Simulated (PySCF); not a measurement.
# CH₅BFNO: core binding energies at several levels of theory, part 2 of 3

PySCF 2.14.0. Atoms count from 0. The steps go on from the part before.

**6. Core-electron binding energies: PBE, X2C**

The job: settings as JSON, then the geometry in Å.

```
{"job": {"kind": "xps", "xc": "PBE"}, "charge": 0, "multiplicity": 1}
N     -1.296993     0.328604    -0.464729
B     -0.898350    -0.629095     0.471365
O      0.419256    -0.796207     0.854000
C      1.395839     0.091113     0.501378
F      1.513929     0.198700    -0.864754
H     -2.265807     0.444211    -0.724795
H     -0.643876     0.853269    -1.032601
H     -1.707785    -1.346560     1.008173
H      1.178407     1.107028     0.883047
H      2.359230    -0.272450     0.892329
```

Method: delta-SCF UKS PBE, pcX-2 on the ionised atom, pcseg-1 elsewhere, spin-free X2C.

The program printed:

```text
ground state, core basis on atom 0 (N), 126 functions
  cycle   1  E = -295.57651174  |g| = 7.66e-01
  cycle   2  E = -295.30791310  |g| = 1.42e+00
  cycle   3  E = -295.68520238  |g| = 1.39e-01
  cycle   4  E = -295.68787596  |g| = 7.80e-02
  cycle   5  E = -295.68889229  |g| = 2.02e-02
  cycle   6  E = -295.68899027  |g| = 4.86e-03
  cycle   7  E = -295.68899575  |g| = 1.65e-03
  cycle   8  E = -295.68899759  |g| = 3.94e-04
  E(ground) = -295.68871772 Eh
hole in N 1s of atom 0
  cycle   1  E = -280.14131448  |g| = 1.88e+00
  cycle   2  E = -279.32978121  |g| = 2.23e+00
  cycle   3  E = -280.72876512  |g| = 5.10e-01
  cycle   4  E = -280.72178545  |g| = 5.16e-01
  cycle   5  E = -280.82272149  |g| = 7.56e-02
  cycle   6  E = -280.82406453  |g| = 4.75e-02
  cycle   7  E = -280.82477874  |g| = 5.70e-03
  cycle   8  E = -280.82478928  |g| = 2.23e-03
  cycle   9  E = -280.82479277  |g| = 3.86e-04
  E(ion) = -280.82457142 Eh   <S^2> = 0.7579   hole on atom = 1.000   binding energy = 404.474 eV
ground state, core basis on atom 1 (B), 126 functions
  cycle   1  E = -295.67540155  |g| = 5.77e-02
  cycle   2  E = -295.67533951  |g| = 2.38e-02
  cycle   3  E = -295.67529485  |g| = 2.78e-02
  cycle   4  E = -295.67547310  |g| = 6.50e-03
  cycle   5  E = -295.67548150  |g| = 1.07e-03
  cycle   6  E = -295.67548052  |g| = 3.12e-04
  E(ground) = -295.67523273 Eh
hole in B 1s of atom 1
  cycle   1  E = -288.07789201  |g| = 1.18e+00
  cycle   2  E = -286.04721389  |g| = 2.13e+00
  cycle   3  E = -288.28099863  |g| = 6.96e-01
  cycle   4  E = -288.42878278  |g| = 3.47e-01
  cycle   5  E = -288.45904957  |g| = 2.09e-01
  cycle   6  E = -288.47506436  |g| = 9.96e-02
  cycle   7  E = -288.47893440  |g| = 3.66e-02
  cycle   8  E = -288.47946703  |g| = 5.98e-03
  cycle   9  E = -288.47947859  |g| = 3.07e-03
  cycle  10  E = -288.47948257  |g| = 8.85e-04
  cycle  11  E = -288.47948361  |g| = 2.32e-04
  E(ion) = -288.47925020 Eh   <S^2> = 0.7696   hole on atom = 1.000   binding energy = 195.813 eV
ground state, core basis on atom 2 (O), 126 functions
  cycle   1  E = -295.70509963  |g| = 1.15e-01
  cycle   2  E = -295.70438739  |g| = 7.13e-02
  cycle   3  E = -295.70394213  |g| = 8.80e-02
  cycle   4  E = -295.70532538  |g| = 8.79e-03
  cycle   5  E = -295.70534307  |g| = 1.39e-03
  cycle   6  E = -295.70534210  |g| = 3.91e-04
  E(ground) = -295.70520372 Eh
hole in O 1s of atom 2
  cycle   1  E = -275.12433160  |g| = 2.25e+00
  cycle   2  E = -274.08940375  |g| = 2.60e+00
  cycle   3  E = -275.73924011  |g| = 7.21e-01
  cycle   4  E = -275.80679738  |g| = 5.75e-01
  cycle   5  E = -275.93355701  |g| = 8.20e-02
  cycle   6  E = -275.93507551  |g| = 5.09e-02
  cycle   7  E = -275.93614135  |g| = 7.56e-03
  cycle   8  E = -275.93616016  |g| = 2.37e-03
  cycle   9  E = -275.93616296  |g| = 2.91e-04
  E(ion) = -275.93600014 Eh   <S^2> = 0.7563   hole on atom = 1.000   binding energy = 537.947 eV
ground state, core basis on atom 3 (C), 126 functions
  cycle   1  E = -295.68100128  |g| = 9.59e-02
  cycle   2  E = -295.67870999  |g| = 1.30e-01
  cycle   3  E = -295.68145848  |g| = 3.79e-02
  cycle   4  E = -295.68165879  |g| = 1.86e-02
  cycle   5  E = -295.68173145  |g| = 1.42e-03
  cycle   6  E = -295.68173138  |g| = 3.61e-04
  E(ground) = -295.68167247 Eh
hole in C 1s of atom 3
  cycle   1  E = -284.35218324  |g| = 1.51e+00
  cycle   2  E = -279.78765545  |g| = 3.20e+00
  cycle   3  E = -284.44575299  |g| = 1.00e+00
  cycle   4  E = -284.77534129  |g| = 5.54e-01
  cycle   5  E = -284.87219024  |g| = 1.79e-01
  cycle   6  E = -284.88272334  |g| = 7.65e-02
  cycle   7  E = -284.88499294  |g| = 3.17e-02
  cycle   8  E = -284.88534517  |g| = 4.98e-03
  cycle   9  E = -284.88535393  |g| = 2.42e-03
  cycle  10  E = -284.88535584  |g| = 7.65e-04
  cycle  11  E = -284.88535703  |g| = 1.36e-04
  E(ion) = -284.88527366 Eh   <S^2> = 0.7626   hole on atom = 1.000   binding energy = 293.785 eV
ground state, core basis on atom 4 (F), 126 functions
  cycle   1  E = -295.72690466  |g| = 1.38e-01
  cycle   2  E = -295.72634612  |g| = 7.19e-02
  cycle   3  E = -295.72587457  |g| = 9.15e-02
  cycle   4  E = -295.72708573  |g| = 7.87e-03
  cycle   5  E = -295.72709798  |g| = 1.27e-03
  cycle   6  E = -295.72709832  |g| = 3.95e-04
  E(ground) = -295.72703580 Eh
hole in F 1s of atom 4
  cycle   1  E = -269.40910794  |g| = 2.61e+00
  cycle   2  E = -268.47304800  |g| = 2.65e+00
  cycle   3  E = -269.98626913  |g| = 8.67e-01
  cycle   4  E = -270.19830517  |g| = 5.42e-01
  cycle   5  E = -270.30359742  |g| = 1.26e-01
  cycle   6  E = -270.30810792  |g| = 6.47e-02
  cycle   7  E = -270.30957151  |g| = 2.28e-02
  cycle   8  E = -270.30980904  |g| = 2.75e-03
  cycle   9  E = -270.30981247  |g| = 3.73e-04
  E(ion) = -270.30990937 Eh   <S^2> = 0.7546   hole on atom = 1.000   binding energy = 691.635 eV
```

It took 10 s on 1 thread of Arm Neoverse V2, shared host; peak memory 0.53 GiB.

Binding energies by hole, beside the orbital energy of the ground state; the difference holds orbital relaxation and, for a density functional, its self-interaction error:

| hole | stands for | environment | ΔSCF (eV) | −ε (eV) | ⟨S²⟩ |
| --- | --- | --- | --- | --- | --- |
| N1s on N0 | N0 | nitrogen bonded to B, 2 H | 404.47 | 380.7 | 0.758 |
| B1s on B1 | B1 | boron bonded to N, O, H | 195.81 | 177.4 | 0.770 |
| O1s on O2 | O2 | oxygen bonded to C, B | 537.95 | 511.0 | 0.756 |
| C1s on C3 | C3 | sp3 CH2 bonded to F and O | 293.78 | 272.4 | 0.763 |
| F1s on F4 | F4 | fluorine on an sp3 carbon | 691.64 | 660.5 | 0.755 |

**7. X-ray photoelectron lines: HF, X2C**

Settings changed since step 6:

```diff
@@ -1,2 +1,2 @@
-{"job": {"kind": "xps", "xc": "PBE"}, "charge": 0, "multiplicity": 1}
+{"job": {"kind": "xps", "xc": "HF"}, "charge": 0, "multiplicity": 1}
 N     -1.296993     0.328604    -0.464729
```

Level: delta-SCF UKS HF, pcX-2 on the ionised atom, pcseg-1 elsewhere, spin-free X2C.

The program printed:

```text
ground state, core basis on atom 0 (N), 126 functions
  cycle   1  E = -294.32913761  |g| = 6.79e-01
  cycle   2  E = -294.41484932  |g| = 3.53e-01
  cycle   3  E = -294.43700273  |g| = 5.93e-02
  cycle   4  E = -294.43806552  |g| = 1.50e-02
  cycle   5  E = -294.43813309  |g| = 3.63e-03
  cycle   6  E = -294.43813820  |g| = 1.15e-03
  cycle   7  E = -294.43813874  |g| = 4.34e-04
  E(ground) = -294.43813874 Eh
hole in N 1s of atom 0
  cycle   1  E = -278.87730019  |g| = 1.84e+00
  cycle   2  E = -279.31695516  |g| = 9.59e-01
  cycle   3  E = -279.55206813  |g| = 1.01e-01
  cycle   4  E = -279.55557746  |g| = 2.62e-02
  cycle   5  E = -279.55601211  |g| = 1.52e-02
  cycle   6  E = -279.55628564  |g| = 5.86e-03
  cycle   7  E = -279.55633976  |g| = 1.91e-03
  cycle   8  E = -279.55634442  |g| = 8.41e-04
  cycle   9  E = -279.55634506  |g| = 2.14e-04
  E(ion) = -279.55634506 Eh   <S^2> = 0.7735   hole on atom = 1.000   binding energy = 404.954 eV
ground state, core basis on atom 1 (B), 126 functions
  cycle   1  E = -294.42447995  |g| = 2.87e-02
  cycle   2  E = -294.42460367  |g| = 6.14e-03
  cycle   3  E = -294.42461141  |g| = 2.85e-03
  cycle   4  E = -294.42461317  |g| = 3.97e-04
  E(ground) = -294.42461317 Eh
hole in B 1s of atom 1
  cycle   1  E = -286.79970095  |g| = 1.15e+00
  cycle   2  E = -287.08778939  |g| = 4.71e-01
  cycle   3  E = -287.17139411  |g| = 1.29e-01
  cycle   4  E = -287.17810227  |g| = 3.02e-02
  cycle   5  E = -287.17872791  |g| = 1.37e-02
  cycle   6  E = -287.17913116  |g| = 9.57e-03
  cycle   7  E = -287.17949163  |g| = 6.78e-03
  cycle   8  E = -287.17970310  |g| = 5.35e-03
  cycle   9  E = -287.17990738  |g| = 4.21e-03
  cycle  10  E = -287.18006829  |g| = 2.77e-03
  cycle  11  E = -287.18016258  |g| = 1.53e-03
  cycle  12  E = -287.18017428  |g| = 7.65e-04
  cycle  13  E = -287.18017714  |g| = 3.45e-04
  E(ion) = -287.18017714 Eh   <S^2> = 0.8471   hole on atom = 1.000   binding energy = 197.131 eV
ground state, core basis on atom 2 (O), 126 functions
  cycle   1  E = -294.45969970  |g| = 3.62e-02
  cycle   2  E = -294.45981223  |g| = 6.85e-03
  cycle   3  E = -294.45981969  |g| = 3.99e-03
  cycle   4  E = -294.45982232  |g| = 4.97e-04
  E(ground) = -294.45982232 Eh
hole in O 1s of atom 2
  cycle   1  E = -273.87437586  |g| = 2.20e+00
  cycle   2  E = -274.39834736  |g| = 1.14e+00
  cycle   3  E = -274.67333884  |g| = 1.11e-01
  cycle   4  E = -274.67676598  |g| = 2.84e-02
  cycle   5  E = -274.67714492  |g| = 1.37e-02
  cycle   6  E = -274.67731396  |g| = 5.13e-03
  cycle   7  E = -274.67734212  |g| = 1.61e-03
  cycle   8  E = -274.67734491  |g| = 5.69e-04
  cycle   9  E = -274.67734524  |g| = 2.41e-04
  E(ion) = -274.67734524 Eh   <S^2> = 0.7673   hole on atom = 1.000   binding energy = 538.309 eV
ground state, core basis on atom 3 (C), 126 functions
  cycle   1  E = -294.43216682  |g| = 4.87e-02
  cycle   2  E = -294.43241112  |g| = 2.64e-02
  cycle   3  E = -294.43252921  |g| = 3.75e-03
  cycle   4  E = -294.43253232  |g| = 7.07e-04
  cycle   5  E = -294.43253248  |g| = 3.36e-04
  E(ground) = -294.43253248 Eh
hole in C 1s of atom 3
  cycle   1  E = -283.05541206  |g| = 1.48e+00
  cycle   2  E = -283.38024675  |g| = 8.02e-01
  cycle   3  E = -283.57236070  |g| = 1.58e-01
  cycle   4  E = -283.58125512  |g| = 4.47e-02
  cycle   5  E = -283.58234580  |g| = 2.00e-02
  cycle   6  E = -283.58303830  |g| = 1.28e-02
  cycle   7  E = -283.58352258  |g| = 6.01e-03
  cycle   8  E = -283.58362066  |g| = 2.97e-03
  cycle   9  E = -283.58363973  |g| = 1.51e-03
  cycle  10  E = -283.58364485  |g| = 8.04e-04
  cycle  11  E = -283.58364637  |g| = 3.86e-04
  E(ion) = -283.58364637 Eh   <S^2> = 0.8032   hole on atom = 1.000   binding energy = 295.213 eV
ground state, core basis on atom 4 (F), 126 functions
  cycle   1  E = -294.48004373  |g| = 3.81e-02
  cycle   2  E = -294.48011957  |g| = 8.38e-03
  cycle   3  E = -294.48012769  |g| = 4.66e-03
  cycle   4  E = -294.48013080  |g| = 5.25e-04
  cycle   5  E = -294.48013094  |g| = 1.79e-04
  E(ground) = -294.48013094 Eh
hole in F 1s of atom 4
  cycle   1  E = -268.16399722  |g| = 2.56e+00
  cycle   2  E = -268.82464492  |g| = 1.17e+00
  cycle   3  E = -269.04885735  |g| = 8.99e-02
  cycle   4  E = -269.05086944  |g| = 2.77e-02
  cycle   5  E = -269.05118221  |g| = 1.26e-02
  cycle   6  E = -269.05128518  |g| = 3.62e-03
  cycle   7  E = -269.05129655  |g| = 1.16e-03
  cycle   8  E = -269.05129787  |g| = 4.97e-04
  E(ion) = -269.05129787 Eh   <S^2> = 0.7617   hole on atom = 1.000   binding energy = 691.954 eV
```

Wall time 9 s (1 thread of Arm Neoverse V2, shared host); peak memory 0.53 GiB.

Binding energies by hole, beside the orbital energy of the ground state; the difference holds orbital relaxation and, for a density functional, its self-interaction error:

| hole | stands for | environment | ΔSCF (eV) | −ε (eV) | ⟨S²⟩ |
| --- | --- | --- | --- | --- | --- |
| N1s on N0 | N0 | nitrogen bonded to B, 2 H | 404.95 | 423.4 | 0.774 |
| B1s on B1 | B1 | boron bonded to N, O, H | 197.13 | 207.5 | 0.847 |
| O1s on O2 | O2 | oxygen bonded to C, B | 538.31 | 560.2 | 0.767 |
| C1s on C3 | C3 | sp3 CH2 bonded to F and O | 295.21 | 309.6 | 0.803 |
| F1s on F4 | F4 | fluorine on an sp3 carbon | 691.95 | 716.1 | 0.762 |

**8. Core-electron binding energies: SCAN, X2C**

Settings changed since step 7:

```diff
@@ -1,2 +1,2 @@
-{"job": {"kind": "xps", "xc": "HF"}, "charge": 0, "multiplicity": 1}
+{"job": {"kind": "xps", "basis": "pcX-1"}, "charge": 0, "multiplicity": 1}
 N     -1.296993     0.328604    -0.464729
```

Method: delta-SCF UKS SCAN, pcX-1 on the ionised atom, pcseg-1 elsewhere, spin-free X2C.

The program printed:

```text
ground state, core basis on atom 0 (N), 105 functions
  cycle   1  E = -295.78668951  |g| = 7.25e-01
  cycle   2  E = -295.64249095  |g| = 1.15e+00
  cycle   3  E = -295.88072255  |g| = 1.02e-01
  cycle   4  E = -295.88221323  |g| = 5.51e-02
  cycle   5  E = -295.88273816  |g| = 1.46e-02
  cycle   6  E = -295.88278551  |g| = 3.43e-03
  cycle   7  E = -295.88278928  |g| = 1.21e-03
  cycle   8  E = -295.88278916  |g| = 5.98e-04
  cycle   9  E = -295.88278930  |g| = 5.26e-05
  E(ground) = -295.88741885 Eh
hole in N 1s of atom 0
  cycle   1  E = -280.30750655  |g| = 1.85e+00
  cycle   2  E = -279.85841194  |g| = 1.93e+00
  cycle   3  E = -280.92370473  |g| = 4.28e-01
  cycle   4  E = -280.93757984  |g| = 3.57e-01
  cycle   5  E = -280.98549826  |g| = 4.60e-02
  cycle   6  E = -280.98594196  |g| = 3.32e-02
  cycle   7  E = -280.98629017  |g| = 4.15e-03
  cycle   8  E = -280.98629711  |g| = 1.96e-03
  cycle   9  E = -280.98629958  |g| = 6.48e-04
  cycle  10  E = -280.98629937  |g| = 1.97e-04
  E(ion) = -280.99008512 Eh   <S^2> = 0.7633   hole on atom = 1.000   binding energy = 405.377 eV
ground state, core basis on atom 1 (B), 105 functions
  cycle   1  E = -295.88248584  |g| = 3.24e-02
  cycle   2  E = -295.88225799  |g| = 4.13e-02
  cycle   3  E = -295.88262783  |g| = 9.50e-03
  cycle   4  E = -295.88264345  |g| = 4.16e-03
  cycle   5  E = -295.88264754  |g| = 8.41e-04
  cycle   6  E = -295.88264784  |g| = 2.17e-04
  E(ground) = -295.89032023 Eh
hole in B 1s of atom 1
  cycle   1  E = -288.26402429  |g| = 1.17e+00
  cycle   2  E = -287.03293693  |g| = 1.78e+00
  cycle   3  E = -288.53367677  |g| = 5.27e-01
  cycle   4  E = -288.62851000  |g| = 2.47e-01
  cycle   5  E = -288.64598978  |g| = 1.06e-01
  cycle   6  E = -288.65035787  |g| = 3.04e-02
  cycle   7  E = -288.65081294  |g| = 1.74e-02
  cycle   8  E = -288.65095922  |g| = 1.16e-02
  cycle   9  E = -288.65108761  |g| = 6.30e-03
  cycle  10  E = -288.65113936  |g| = 4.15e-03
  cycle  11  E = -288.65116715  |g| = 1.07e-03
  cycle  12  E = -288.65116896  |g| = 3.86e-04
  E(ion) = -288.65893174 Eh   <S^2> = 0.8000   hole on atom = 1.000   binding energy = 196.776 eV
ground state, core basis on atom 2 (O), 105 functions
  cycle   1  E = -295.88499858  |g| = 2.39e-02
  cycle   2  E = -295.88497499  |g| = 1.70e-02
  cycle   3  E = -295.88500316  |g| = 1.19e-02
  cycle   4  E = -295.88502797  |g| = 2.55e-03
  cycle   5  E = -295.88502882  |g| = 5.36e-04
  cycle   6  E = -295.88502905  |g| = 8.87e-05
  E(ground) = -295.88891510 Eh
hole in O 1s of atom 2
  cycle   1  E = -275.27139313  |g| = 2.22e+00
  cycle   2  E = -274.66365246  |g| = 2.26e+00
  cycle   3  E = -275.93681348  |g| = 6.15e-01
  cycle   4  E = -276.00356238  |g| = 4.24e-01
  cycle   5  E = -276.07124914  |g| = 4.95e-02
  cycle   6  E = -276.07207101  |g| = 1.18e-02
  cycle   7  E = -276.07212109  |g| = 5.86e-03
  cycle   8  E = -276.07213305  |g| = 2.76e-03
  cycle   9  E = -276.07213671  |g| = 6.29e-04
  cycle  10  E = -276.07213671  |g| = 1.51e-04
  E(ion) = -276.07835121 Eh   <S^2> = 0.7609   hole on atom = 1.000   binding energy = 539.073 eV
ground state, core basis on atom 3 (C), 105 functions
  cycle   1  E = -295.88096641  |g| = 3.75e-02
  cycle   2  E = -295.88059684  |g| = 5.56e-02
  cycle   3  E = -295.88120647  |g| = 9.62e-03
  cycle   4  E = -295.88122001  |g| = 4.60e-03
  cycle   5  E = -295.88122491  |g| = 6.17e-04
  cycle   6  E = -295.88122480  |g| = 2.25e-04
  E(ground) = -295.88714695 Eh
hole in C 1s of atom 3
  cycle   1  E = -284.50898688  |g| = 1.49e+00
  cycle   2  E = -280.82416975  |g| = 2.85e+00
  cycle   3  E = -284.66981698  |g| = 9.28e-01
  cycle   4  E = -284.96719644  |g| = 4.53e-01
  cycle   5  E = -285.03428047  |g| = 1.46e-01
  cycle   6  E = -285.04114458  |g| = 4.24e-02
  cycle   7  E = -285.04186146  |g| = 1.27e-02
  cycle   8  E = -285.04193437  |g| = 5.04e-03
  cycle   9  E = -285.04195158  |g| = 1.99e-03
  cycle  10  E = -285.04195400  |g| = 2.06e-03
  cycle  11  E = -285.04195582  |g| = 5.40e-04
  cycle  12  E = -285.04195655  |g| = 1.31e-04
  E(ion) = -285.04910268 Eh   <S^2> = 0.7727   hole on atom = 1.000   binding energy = 294.918 eV
ground state, core basis on atom 4 (F), 105 functions
  cycle   1  E = -295.87896552  |g| = 4.81e-02
  cycle   2  E = -295.87877713  |g| = 4.80e-02
  cycle   3  E = -295.87930828  |g| = 1.11e-02
  cycle   4  E = -295.87932329  |g| = 6.26e-03
  cycle   5  E = -295.87932835  |g| = 8.80e-04
  cycle   6  E = -295.87932800  |g| = 3.30e-04
  E(ground) = -295.88782227 Eh
hole in F 1s of atom 4
  cycle   1  E = -269.53982723  |g| = 2.57e+00
  cycle   2  E = -269.14925337  |g| = 2.27e+00
  cycle   3  E = -270.22487030  |g| = 6.76e-01
  cycle   4  E = -270.33226154  |g| = 4.45e-01
  cycle   5  E = -270.40438826  |g| = 8.92e-02
  cycle   6  E = -270.40668611  |g| = 4.58e-02
  cycle   7  E = -270.40760057  |g| = 8.88e-03
  cycle   8  E = -270.40763559  |g| = 2.38e-03
  cycle   9  E = -270.40763830  |g| = 4.03e-04
  E(ion) = -270.42274708 Eh   <S^2> = 0.7567   hole on atom = 1.000   binding energy = 692.940 eV
```

Run time: 14 s. Hardware: 1 thread of Arm Neoverse V2, shared host; peak memory 0.53 GiB.

Binding energies by hole, beside the orbital energy of the ground state; the difference holds orbital relaxation and, for a density functional, its self-interaction error:

| hole | stands for | environment | ΔSCF (eV) | −ε (eV) | ⟨S²⟩ |
| --- | --- | --- | --- | --- | --- |
| N1s on N0 | N0 | nitrogen bonded to B, 2 H | 405.38 | 385.7 | 0.763 |
| B1s on B1 | B1 | boron bonded to N, O, H | 196.78 | 180.4 | 0.800 |
| O1s on O2 | O2 | oxygen bonded to C, B | 539.07 | 516.9 | 0.761 |
| C1s on C3 | C3 | sp3 CH2 bonded to F and O | 294.92 | 277.1 | 0.773 |
| F1s on F4 | F4 | fluorine on an sp3 carbon | 692.94 | 666.2 | 0.757 |

(Part 2 of 3 ends here.)
